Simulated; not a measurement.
# SrFe2O4: the cost of one run

Computed with an electronic-structure code (reference: DFT r2SCAN, plane waves, PAW, scalar-relativistic, no spin polarisation, unless a step's input says otherwise).

**1. The structure to begin with**

The structure is trigonal, space group R-3m (No. 166). Conventional cell: a = 3.523 Å, b = 3.523 Å, c = 25.887 Å, α = 90.00°, β = 90.00°, γ = 120.00°. Sr (site symmetry -3m) is surrounded by 6 O at 2.29 Å. Fe (site symmetry 3m) has 5 O at 2.00 to 2.25 Å as nearest neighbours. O (site symmetry 3m) has 4 Fe at 2.05 to 2.25 Å as nearest neighbours. O (site symmetry 3m) has 1 Fe at 2.00 Å and 3 Sr at 2.29 Å as nearest neighbours.

Coordinates:

```xyz
7
Lattice="3.5233 0.0000 0.0000 -1.7616 3.0512 0.0000 0.0000 -2.0342 8.6291" Properties=species:S:1:pos:R:3 pbc="T T T"
Sr    0.0000    0.0000    0.0000
Fe    0.0000    0.0000    5.5704
Fe    1.7616    1.0171    3.0587
O     0.0000    0.0000    3.3162
O     1.7616    1.0171    5.3130
O     0.0000    0.0000    7.5747
O     1.7616    1.0171    1.0545
```

**2. The reference run**

The input, input.yaml:

```yaml
crystal:
  lattice:
    - [3.52326468, 0.0, 0.0]
    - [-1.76163234, 3.05123902, 0.0]
    - [0.0, -2.03415603, 8.62913026]
  atoms:
    - { symbol: Sr, position: [0.0, 0.0, 0.0] }
    - { symbol: Fe, position: [0.21518, 0.43036, 0.64554] }
    - { symbol: Fe, position: [0.78482, 0.56964, 0.35446] }
    - { symbol: O, position: [0.1281, 0.2562, 0.3843] }
    - { symbol: O, position: [0.8719, 0.7438, 0.6157] }
    - { symbol: O, position: [0.2926, 0.5852, 0.8778] }
    - { symbol: O, position: [0.7074, 0.4148, 0.1222] }
  symmetry: { tolerance: 0.0003 }
kpoints:
  mp_grid: { grid: [6, 6, 6], shift: [0, 0, 0] }
magnetization:
  spin_polarized: false
scf:
  occupations: { method: fermi_dirac }
hamiltonian:
  pseudopotentials: { kind: paw }
  xc: r2scan
basis:
  ecutwfc: 500
output:
  forces: true
  stress: true
  eigenvalues: true
```

Run with:

```sh
dft run input.yaml --threads 1 --pin off --max-ram 2560MiB --backend cpu --events-out ev --progress --plain --runs-dir out
```

**Question.** How long does this run take on 1 thread of an x86-64 CPU, shared host, and how much memory does it need?

About 17 s, with a peak of 0.77 GiB.
